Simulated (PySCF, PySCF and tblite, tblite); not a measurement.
# C5H4N2S: telling isomers apart by computed NMR, part 2 of 4

PySCF and tblite. Atoms count from 0.

## Step 10: GFN2-xTB relaxation, isomer C, conformer 1

Job settings and geometry (Å):

```
{"job": {"xc": "GFN2-xTB", "basis": "xTB", "kind": "relax"}, "charge": 0, "multiplicity": 1}
C      0.051300    -1.522400     0.045700
C     -0.289100    -0.074000     0.030800
C     -1.580100     0.472400     0.166700
N     -1.667900     1.777400     0.138400
S     -0.222300     2.479000    -0.052200
C      0.619600     0.962100    -0.105800
C      2.001600     0.877400    -0.265300
N      3.139500     0.801200    -0.396500
H      0.553800    -1.782100     1.009900
H     -0.875700    -2.126000    -0.058500
H      0.756700    -1.761600    -0.785700
H     -2.481500    -0.102900     0.288100
```

Log:

```text
step      E/eV     max force
  0    -592.75467    0.853
  1    -592.77895    0.431
  2    -592.78775    0.257
  3    -592.78885    0.155
  4    -592.78937    0.136
  5    -592.78923    0.270
  6    -592.78951    0.020
  7    -592.78953    0.015
  8    -592.78958    0.019
  9    -592.78958    0.009
 10    -592.78959    0.008
 11    -592.78959    0.011
 12    -592.78959    0.007
 13    -592.78960    0.005
 14    -592.78960    0.005
 15    -592.78960    0.009
 16    -592.78961    0.011
 17    -592.78961    0.010
 18    -592.78963    0.012
 19    -592.78965    0.019
 20    -592.78969    0.024
 21    -592.78975    0.025
 22    -592.78980    0.022
 23    -592.78984    0.020
 24    -592.78989    0.024
 25    -592.78995    0.031
 26    -592.79004    0.033
 27    -592.79013    0.030
 28    -592.79020    0.029
 29    -592.79028    0.034
 30    -592.79027    0.061
 31    -592.79044    0.035
 32    -592.79055    0.025
 33    -592.79090    0.052
 34    -592.79106    0.058
 35    -592.79154    0.070
 36    -592.79188    0.071
 37    -592.79179    0.068
 38    -592.79214    0.024
 39    -592.79223    0.029
 40    -592.79243    0.053
 41    -592.79262    0.053
 42    -592.79283    0.054
 43    -592.79306    0.058
 44    -592.79344    0.064
 45    -592.79402    0.054
 46    -592.78689    0.432
 47    -592.79460    0.059
 48    -592.79497    0.042
 49    -592.79284    0.310
 50    -592.79565    0.027
 51    -592.79588    0.014
 52    -592.79602    0.062
 53    -592.79608    0.031
 54    -592.79611    0.024
 55    -592.79620    0.014
 56    -592.79622    0.017
 57    -592.79627    0.022
 58    -592.79634    0.030
 59    -592.79645    0.037
 60    -592.79659    0.039
 61    -592.79673    0.036
 62    -592.79683    0.027
 63    -592.79678    0.065
 64    -592.79694    0.018
 65    -592.79698    0.015
 66    -592.79708    0.026
 67    -592.79712    0.019
 68    -592.79722    0.018
 69    -592.79727    0.017
 70    -592.79727    0.027
 71    -592.79730    0.017
 72    -592.79732    0.033
 73    -592.79736    0.015
 74    -592.79740    0.015
 75    -592.79742    0.017
 76    -592.79746    0.015
 77    -592.79748    0.011
 78    -592.79749    0.008
 79    -592.79749    0.007
 80    -592.79750    0.006
 81    -592.79750    0.005
 82    -592.79751    0.005
 83    -592.79751    0.003
```

The energy fell by 0.043 eV, and the atoms moved 0.39 Å (root mean square).

## Step 11: Shieldings, isomer C, conformer 1: WP04/pcSseg-1 in methanol

Job settings and geometry (Å):

```
{"job": {"xc": "WP04", "basis": "pcSseg-1", "solvent": "methanol", "kind": "nmr", "pop": false}, "charge": 0, "multiplicity": 1}
C      0.058378    -1.521677     0.074541
C     -0.276006    -0.072061     0.060822
C     -1.555885     0.474993     0.289274
N     -1.650410     1.777617     0.237239
S     -0.227044     2.478271    -0.088008
C      0.613215     0.960589    -0.175324
C      1.977862     0.877373    -0.448481
N      3.100777     0.800929    -0.673932
H     -0.170170    -1.949098     1.050485
H     -0.536379    -2.050717    -0.669448
H      1.113067    -1.675916    -0.140295
H     -2.441507    -0.099746     0.498755
```

Log:

```text
coarse grid: 11664 points
cycle   1  E = -711.2111096194  dE =  1.390e+00  |g| = 7.232e-01  |ddm| = 3.819e+00
cycle   2  E = -710.8788682846  dE =  3.322e-01  |g| = 1.388e+00  |ddm| = 1.998e+00
cycle   3  E = -711.3066787281  dE = -4.278e-01  |g| = 3.008e-01  |ddm| = 1.474e+00
cycle   4  E = -711.3272254840  dE = -2.055e-02  |g| = 8.534e-02  |ddm| = 2.913e-01
cycle   5  E = -711.3288805073  dE = -1.655e-03  |g| = 2.846e-02  |ddm| = 1.117e-01
cycle   6  E = -711.3290527032  dE = -1.722e-04  |g| = 1.237e-02  |ddm| = 3.709e-02
cycle   7  E = -711.3290899952  dE = -3.729e-05  |g| = 2.875e-03  |ddm| = 1.195e-02
cycle   8  E = -711.3290918277  dE = -1.833e-06  |g| = 9.173e-04  |ddm| = 2.683e-03
final grid: 111264 points
cycle   9  E = -711.3974220430  dE = -4.555e-05  |g| = 6.809e-03  |ddm| = 4.216e-02
cycle  10  E = -711.3974050926  dE =  1.695e-05  |g| = 1.064e-02  |ddm| = 1.446e-02
cycle  11  E = -711.3974323022  dE = -2.721e-05  |g| = 2.405e-03  |ddm| = 1.052e-02
cycle  12  E = -711.3974335746  dE = -1.272e-06  |g| = 5.368e-04  |ddm| = 2.172e-03
cycle  13  E = -711.3974336294  dE = -5.477e-08  |g| = 2.411e-04  |ddm| = 6.277e-04
cycle  14  E = -711.3974336402  dE = -1.081e-08  |g| = 1.074e-04  |ddm| = 2.488e-04
cycle  15  E = -711.3974336426  dE = -2.396e-09  |g| = 3.452e-05  |ddm| = 1.067e-04
cycle  16  E = -711.3974336428  dE = -2.685e-10  |g| = 1.087e-05  |ddm| = 3.474e-05
converged SCF energy = -711.3974336428

GIAO shielding tensors (ppm)
atom      isotropic    diamagn.    paramagn.     s11        s22        s33       span
  0 C      158.487     248.496     -90.009    142.071    159.225    174.165     32.094
  1 C       18.241     259.160    -240.919    -66.601     -6.475    127.800    194.400
  2 C        9.646     251.707    -242.061    -64.971     -4.367     98.276    163.247
  3 N     -103.015     330.521    -433.536   -361.722   -152.434    205.111    566.833
  4 S       17.882    1059.008   -1041.126   -157.676     77.778    133.544    291.220
  5 C       34.286     262.172    -227.886    -57.845     45.030    115.672    173.517
  6 C       57.466     261.465    -203.999    -60.437    -54.550    287.386    347.822
  7 N      -57.832     343.181    -401.013   -212.561   -146.083    185.148    397.710
  8 H       29.233      28.807       0.426     25.140     27.041     35.518     10.379
  9 H       29.226      28.815       0.410     25.090     27.085     35.502     10.411
 10 H       29.076      31.026      -1.950     23.700     30.139     33.387      9.687
 11 H       23.494      30.439      -6.945     20.059     24.053     26.371      6.313
```

Wall time 19 s (1 thread of Arm Neoverse V1, shared host).

In short: HOMO -9.00 eV, LUMO -4.23 eV; dipole 4.27 D.

## Step 12: Single-point energy, isomer C, conformer 1: PBE0/def2-SVP in methanol

Changed since step 11:

```diff
@@ -1,2 +1,2 @@
-{"job": {"xc": "WP04", "basis": "pcSseg-1", "solvent": "methanol", "kind": "nmr", "pop": false}, "charge": 0, "multiplicity": 1}
+{"job": {"xc": "PBE0", "basis": "def2-SVP", "solvent": "methanol", "kind": "sp"}, "charge": 0, "multiplicity": 1}
 C      0.058378    -1.521677     0.074541
```

Log:

```text
coarse grid: 11664 points
cycle   1  E = -699.6487832047  dE =  1.478e+00  |g| = 4.449e-01  |ddm| = 4.672e+00
cycle   2  E = -699.5338721752  dE =  1.149e-01  |g| = 8.419e-01  |ddm| = 1.256e+00
cycle   3  E = -699.6959219191  dE = -1.620e-01  |g| = 1.039e-01  |ddm| = 8.044e-01
cycle   4  E = -699.6982418113  dE = -2.320e-03  |g| = 4.084e-02  |ddm| = 1.497e-01
cycle   5  E = -699.6986571602  dE = -4.153e-04  |g| = 1.274e-02  |ddm| = 6.440e-02
cycle   6  E = -699.6986983338  dE = -4.117e-05  |g| = 3.481e-03  |ddm| = 1.976e-02
cycle   7  E = -699.6987011381  dE = -2.804e-06  |g| = 8.671e-04  |ddm| = 4.215e-03
final grid: 111264 points
cycle   8  E = -699.7719899946  dE = -1.796e-05  |g| = 8.499e-03  |ddm| = 4.347e-02
cycle   9  E = -699.7719725424  dE =  1.745e-05  |g| = 1.171e-02  |ddm| = 2.427e-02
cycle  10  E = -699.7720089300  dE = -3.639e-05  |g| = 1.276e-03  |ddm| = 1.518e-02
cycle  11  E = -699.7720093480  dE = -4.180e-07  |g| = 2.464e-04  |ddm| = 1.640e-03
cycle  12  E = -699.7720093611  dE = -1.310e-08  |g| = 1.062e-04  |ddm| = 4.047e-04
cycle  13  E = -699.7720093635  dE = -2.395e-09  |g| = 4.111e-05  |ddm| = 1.515e-04
cycle  14  E = -699.7720093638  dE = -3.574e-10  |g| = 1.450e-05  |ddm| = 5.119e-05
converged SCF energy = -699.7720093638
```

Run time: 7.4 s. Hardware: 1 thread of Arm Neoverse V1, shared host.

Key values: HOMO -7.76 eV, LUMO -1.96 eV; dipole 4.05 D.

## Step 13: Averages, isomer C: properties at WP04/pcSseg-1 in methanol

Job settings and geometry (Å):

```
{"job": {"study": "conf", "smiles": "Cc1cnsc1C#N", "search": {"seed": 3689, "n_embed": 45, "ff_keep": 10, "window": 2.5, "nmax": 3, "temps": [250, 298.15, 350], "t_ref": 298.15, "order": 0.0005}, "level": {"nmr": {"xc": "WP04", "basis": "pcSseg-1", "solvent": "methanol"}, "sp": {"xc": "PBE0", "basis": "def2-SVP", "solvent": "methanol"}}, "kind": "conf"}, "charge": 0, "multiplicity": 1}
C      0.058378    -1.521677     0.074541
C     -0.276006    -0.072061     0.060822
C     -1.555885     0.474993     0.289274
N     -1.650410     1.777617     0.237239
S     -0.227044     2.478271    -0.088008
C      0.613215     0.960589    -0.175324
C      1.977862     0.877373    -0.448481
N      3.100777     0.800929    -0.673932
H     -0.170170    -1.949098     1.050485
H     -0.536379    -2.050717    -0.669448
H      1.113067    -1.675916    -0.140295
H     -2.441507    -0.099746     0.498755
```

Log:

```text
conformer  sym    E(xTB)   E(DFT)   G(298.15 K)  weight  dipole/D
    1     Cs      0.000    0.000    0.000   1.0000    4.055

mean shielding (ppm) by class
class atoms           250 K   298.15 K      350 K
  0 C  0            158.487    158.487    158.487
  1 C  1             18.241     18.241     18.241
  2 C  2              9.646      9.646      9.646
  3 N  3           -103.015   -103.015   -103.015
  4 S  4             17.882     17.882     17.882
  5 C  5             34.286     34.286     34.286
  6 C  6             57.467     57.467     57.467
  7 N  7            -57.832    -57.832    -57.832
  8 H  8,9,10        29.178     29.178     29.178
  9 H  11            23.494     23.494     23.494
```

Hardware: 1 thread of Arm Neoverse V1, shared host.

The search (ETKDG and KDG, MMFF94s, GFN2-xTB) embedded 45 structures, kept 1 distinct ones after the force field and 1 after xTB; 1 was carried on (window 2.5 kcal/mol at the search's own energies). Energies: PBE0/def2-SVP in methanol with D3(BJ).

Conformer by conformer (298 K):

| no. | group | mirror pair | ΔE xTB | ΔE DFT | ΔG | weight (%) | μ (D) | A, B, C (GHz) |
| --- | --- | --- | --- | --- | --- | --- | --- | --- |
| 1 | Cs | no | 0.00 | 0.00 | 0.00 | 100.0 | 4.05 | 2.62, 1.81, 1.08 |

Energies in kcal/mol. ΔG holds xTB vibrations and rotation, symmetry numbers and mirror pairs.

Shifts against references run at the same level ($^{1}$H TMS 31.98, $^{13}$C TMS 175.9 ppm of shielding), by class of atoms, at 298 K:

| atoms | environment | average |
| --- | --- | --- |
| C2 | aromatic CH next to a ring nitrogen | 166.3 |
| C1 | substituted aromatic carbon | 157.7 |
| C5 | substituted aromatic carbon next to the ring sulfur | 141.6 |
| C6 | nitrile carbon | 118.5 |
| C0 | methyl carbon on an aromatic ring | 17.4 |
| H11 | hydrogen on an aromatic CH next to a ring nitrogen | 8.48 |
| H8, H9, H10 | hydrogen on a methyl carbon on an aromatic ring | 2.80 |
| N3 | pyridine-type nitrogen of an azole | -103.0 (σ) |
| N7 | nitrile nitrogen | -57.8 (σ) |
| S4 | aromatic ring sulfur | 18 (σ) |

Effective distances for nuclear Overhauser effects, ⟨r⁻⁶⟩^(−1/6) over all pairs of two classes (Å): H8···H11 3.13.

## Step 14: GFN2-xTB relaxation, isomer D, conformer 1

Job settings and geometry (Å):

```
{"job": {"xc": "GFN2-xTB", "basis": "xTB", "kind": "relax"}, "charge": 0, "multiplicity": 1}
C     -1.484500    -0.313200     0.113700
C     -0.013600    -0.356900    -0.006600
C      0.761800    -1.520600    -0.037100
S      2.405600    -1.094400    -0.178800
N      2.169800     0.535700    -0.164700
C      0.859100     0.779500    -0.079000
C      0.447700     2.159100    -0.065100
N      0.068000     3.257100    -0.041100
H     -1.918800    -1.319300     0.160300
H     -1.928700     0.202000    -0.746200
H     -1.793700     0.222600     1.020700
H      0.428400    -2.552300    -0.002200
```

Log:

```text
step      E/eV     max force
  0    -592.60783    2.085
  1    -592.62275    4.859
  2    -592.67954    1.446
  3    -592.70506    0.725
  4    -592.71428    0.314
  5    -592.72068    0.349
  6    -592.72278    0.135
  7    -592.72331    0.056
  8    -592.72370    0.073
  9    -592.72404    0.074
 10    -592.72434    0.061
 11    -592.72468    0.068
 12    -592.72515    0.093
 13    -592.72574    0.096
 14    -592.72638    0.065
 15    -592.72704    0.075
 16    -592.72778    0.094
 17    -592.72850    0.120
 18    -592.72896    0.076
 19    -592.72913    0.036
 20    -592.72913    0.036
 21    -592.72917    0.048
 22    -592.72925    0.054
 23    -592.72929    0.025
 24    -592.72932    0.016
 25    -592.72936    0.014
 26    -592.72937    0.014
 27    -592.72940    0.013
 28    -592.72941    0.012
 29    -592.72943    0.012
 30    -592.72944    0.010
 31    -592.72945    0.007
 32    -592.72946    0.007
 33    -592.72946    0.008
 34    -592.72947    0.006
 35    -592.72947    0.005
 36    -592.72947    0.004
```

Relaxing gained 0.122 eV and moved the atoms by 0.05 Å on average (rms).

## Step 15: Shieldings, isomer D, conformer 1: WP04/pcSseg-1 in methanol

Job settings and geometry (Å):

```
{"job": {"xc": "WP04", "basis": "pcSseg-1", "solvent": "methanol", "kind": "nmr", "pop": false}, "charge": 0, "multiplicity": 1}
C     -1.479566    -0.282918     0.113467
C      0.002080    -0.364686     0.001663
C      0.761040    -1.498695    -0.042795
S      2.425684    -1.096865    -0.173917
N      2.157049     0.497421    -0.171649
C      0.871459     0.765833    -0.077213
C      0.408979     2.097927    -0.057290
N     -0.017579     3.161446    -0.037362
H     -1.914570    -1.277970     0.158301
H     -1.893080     0.248264    -0.743313
H     -1.759336     0.269067     1.010279
H      0.439040    -2.519510    -0.006198
```

Log:

```text
coarse grid: 11664 points
cycle   1  E = -711.2094897332  dE =  1.390e+00  |g| = 7.234e-01  |ddm| = 3.796e+00
cycle   2  E = -710.9471944157  dE =  2.623e-01  |g| = 1.289e+00  |ddm| = 1.747e+00
cycle   3  E = -711.3059230116  dE = -3.587e-01  |g| = 2.966e-01  |ddm| = 1.204e+00
cycle   4  E = -711.3243708680  dE = -1.845e-02  |g| = 9.312e-02  |ddm| = 2.709e-01
cycle   5  E = -711.3262392791  dE = -1.868e-03  |g| = 3.137e-02  |ddm| = 1.098e-01
cycle   6  E = -711.3264070110  dE = -1.677e-04  |g| = 1.572e-02  |ddm| = 3.509e-02
cycle   7  E = -711.3264640800  dE = -5.707e-05  |g| = 4.296e-03  |ddm| = 1.649e-02
cycle   8  E = -711.3264684612  dE = -4.381e-06  |g| = 9.509e-04  |ddm| = 3.832e-03
final grid: 111264 points
cycle   9  E = -711.3957119587  dE = -4.640e-05  |g| = 7.159e-03  |ddm| = 4.421e-02
cycle  10  E = -711.3957006034  dE =  1.136e-05  |g| = 9.841e-03  |ddm| = 1.342e-02
cycle  11  E = -711.3957240011  dE = -2.340e-05  |g| = 1.824e-03  |ddm| = 8.927e-03
cycle  12  E = -711.3957246566  dE = -6.555e-07  |g| = 6.347e-04  |ddm| = 1.767e-03
cycle  13  E = -711.3957247389  dE = -8.230e-08  |g| = 2.128e-04  |ddm| = 6.080e-04
cycle  14  E = -711.3957247486  dE = -9.764e-09  |g| = 4.963e-05  |ddm| = 1.821e-04
cycle  15  E = -711.3957247491  dE = -4.625e-10  |g| = 2.200e-05  |ddm| = 5.990e-05
converged SCF energy = -711.3957247491

GIAO shielding tensors (ppm)
atom      isotropic    diamagn.    paramagn.     s11        s22        s33       span
  0 C      159.197     248.110     -88.913    145.469    157.476    174.645     29.176
  1 C       23.559     260.997    -237.437    -49.383     -9.553    129.613    178.996
  2 C       11.757     257.002    -245.244    -83.604      1.177    117.698    201.302
  3 S       41.467    1059.457   -1017.990   -134.413     83.021    175.794    310.207
  4 N     -108.574     327.307    -435.881   -382.277   -162.172    218.726    601.004
  5 C       29.937     254.120    -224.183    -56.196     49.591     96.416    152.612
  6 C       57.104     261.743    -204.639    -62.159    -50.634    284.106    346.264
  7 N      -37.076     342.762    -379.838   -199.200   -150.688    238.660    437.860
  8 H       29.174      29.211      -0.037     23.789     28.696     35.037     11.247
  9 H       29.253      29.951      -0.698     24.915     28.043     34.801      9.887
 10 H       29.251      29.961      -0.710     24.911     28.043     34.798      9.887
 11 H       23.418      31.945      -8.527     21.656     22.150     26.448      4.793
```

It took 18 s on 1 thread of Arm Neoverse V1, shared host.

Key values: HOMO -8.95 eV, LUMO -4.04 eV; dipole 7.13 D.

## Step 16: Single-point energy, isomer D, conformer 1: PBE0/def2-SVP in methanol

Changed since step 15:

```diff
@@ -1,2 +1,2 @@
-{"job": {"xc": "WP04", "basis": "pcSseg-1", "solvent": "methanol", "kind": "nmr", "pop": false}, "charge": 0, "multiplicity": 1}
+{"job": {"xc": "PBE0", "basis": "def2-SVP", "solvent": "methanol", "kind": "sp"}, "charge": 0, "multiplicity": 1}
 C     -1.479566    -0.282918     0.113467
```

Log:

```text
coarse grid: 11664 points
cycle   1  E = -699.6499869852  dE =  1.475e+00  |g| = 4.388e-01  |ddm| = 4.625e+00
cycle   2  E = -699.5646346556  dE =  8.535e-02  |g| = 7.655e-01  |ddm| = 1.143e+00
cycle   3  E = -699.6944300820  dE = -1.298e-01  |g| = 1.184e-01  |ddm| = 6.675e-01
cycle   4  E = -699.6973737854  dE = -2.944e-03  |g| = 4.374e-02  |ddm| = 1.602e-01
cycle   5  E = -699.6978209828  dE = -4.472e-04  |g| = 1.365e-02  |ddm| = 5.994e-02
cycle   6  E = -699.6978613635  dE = -4.038e-05  |g| = 4.299e-03  |ddm| = 1.721e-02
cycle   7  E = -699.6978656148  dE = -4.251e-06  |g| = 1.731e-03  |ddm| = 6.784e-03
final grid: 111264 points
cycle   8  E = -699.7711348700  dE = -1.573e-05  |g| = 9.157e-03  |ddm| = 6.023e-02
cycle   9  E = -699.7711122087  dE =  2.266e-05  |g| = 1.269e-02  |ddm| = 2.761e-02
cycle  10  E = -699.7711583840  dE = -4.618e-05  |g| = 1.545e-03  |ddm| = 1.779e-02
cycle  11  E = -699.7711589032  dE = -5.191e-07  |g| = 2.959e-04  |ddm| = 1.615e-03
cycle  12  E = -699.7711589197  dE = -1.657e-08  |g| = 1.296e-04  |ddm| = 3.392e-04
cycle  13  E = -699.7711589230  dE = -3.310e-09  |g| = 4.677e-05  |ddm| = 1.287e-04
cycle  14  E = -699.7711589235  dE = -4.384e-10  |g| = 1.514e-05  |ddm| = 5.393e-05
converged SCF energy = -699.7711589235
```

Run time: 7.3 s. Hardware: 1 thread of Arm Neoverse V1, shared host.

In short: HOMO -7.71 eV, LUMO -1.73 eV; dipole 6.72 D.

## Step 17: The ensemble, isomer D: properties at WP04/pcSseg-1 in methanol

Job settings and geometry (Å):

```
{"job": {"study": "conf", "smiles": "Cc1csnc1C#N", "search": {"seed": 3689, "n_embed": 45, "ff_keep": 10, "window": 2.5, "nmax": 3, "temps": [250, 298.15, 350], "t_ref": 298.15, "order": 0.0005}, "level": {"nmr": {"xc": "WP04", "basis": "pcSseg-1", "solvent": "methanol"}, "sp": {"xc": "PBE0", "basis": "def2-SVP", "solvent": "methanol"}}, "kind": "conf"}, "charge": 0, "multiplicity": 1}
C     -1.479566    -0.282918     0.113467
C      0.002080    -0.364686     0.001663
C      0.761040    -1.498695    -0.042795
S      2.425684    -1.096865    -0.173917
N      2.157049     0.497421    -0.171649
C      0.871459     0.765833    -0.077213
C      0.408979     2.097927    -0.057290
N     -0.017579     3.161446    -0.037362
H     -1.914570    -1.277970     0.158301
H     -1.893080     0.248264    -0.743313
H     -1.759336     0.269067     1.010279
H      0.439040    -2.519510    -0.006198
```

Log:

```text
conformer  sym    E(xTB)   E(DFT)   G(298.15 K)  weight  dipole/D
    1     Cs      0.000    0.000    0.000   1.0000    6.717

mean shielding (ppm) by class
class atoms           250 K   298.15 K      350 K
  0 C  0            159.197    159.197    159.197
  1 C  1             23.559     23.559     23.559
  2 C  2             11.757     11.757     11.757
  3 S  3             41.467     41.467     41.467
  4 N  4           -108.575   -108.575   -108.575
  5 C  5             29.937     29.937     29.937
  6 C  6             57.104     57.104     57.104
  7 N  7            -37.076    -37.076    -37.076
  8 H  8,9,10        29.226     29.226     29.226
  9 H  11            23.418     23.418     23.418
```

Hardware: 1 thread of Arm Neoverse V1, shared host.

The search (ETKDG and KDG, MMFF94s, GFN2-xTB) embedded 45 structures, kept 1 distinct ones after the force field and 1 after xTB; 1 was carried on (window 2.5 kcal/mol at the search's own energies). Energies: PBE0/def2-SVP in methanol with D3(BJ).

Conformer by conformer (298 K):

| no. | group | mirror pair | ΔE xTB | ΔE DFT | ΔG | weight (%) | μ (D) | A, B, C (GHz) |
| --- | --- | --- | --- | --- | --- | --- | --- | --- |
| 1 | Cs | no | 0.00 | 0.00 | 0.00 | 100.0 | 6.72 | 3.15, 1.52, 1.03 |

Energies in kcal/mol. ΔG holds xTB vibrations and rotation, symmetry numbers and mirror pairs.

Shifts against references run at the same level ($^{1}$H TMS 31.98, $^{13}$C TMS 175.9 ppm of shielding), by class of atoms, at 298 K:

| atoms | environment | average |
| --- | --- | --- |
| C2 | aromatic CH next to the ring sulfur | 164.2 |
| C1 | substituted aromatic carbon | 152.4 |
| C5 | substituted aromatic carbon next to a ring nitrogen | 146.0 |
| C6 | nitrile carbon | 118.8 |
| C0 | methyl carbon on an aromatic ring | 16.7 |
| H11 | hydrogen on an aromatic CH next to the ring sulfur | 8.56 |
| H8, H9, H10 | hydrogen on a methyl carbon on an aromatic ring | 2.75 |
| S3 | aromatic ring sulfur | 41 (σ) |
| N4 | pyridine-type nitrogen of an azole | -108.6 (σ) |
| N7 | nitrile nitrogen | -37.1 (σ) |

Effective distances for nuclear Overhauser effects, ⟨r⁻⁶⟩^(−1/6) over all pairs of two classes (Å): H8···H11 3.07.

(Part 2 of 4 ends here.)
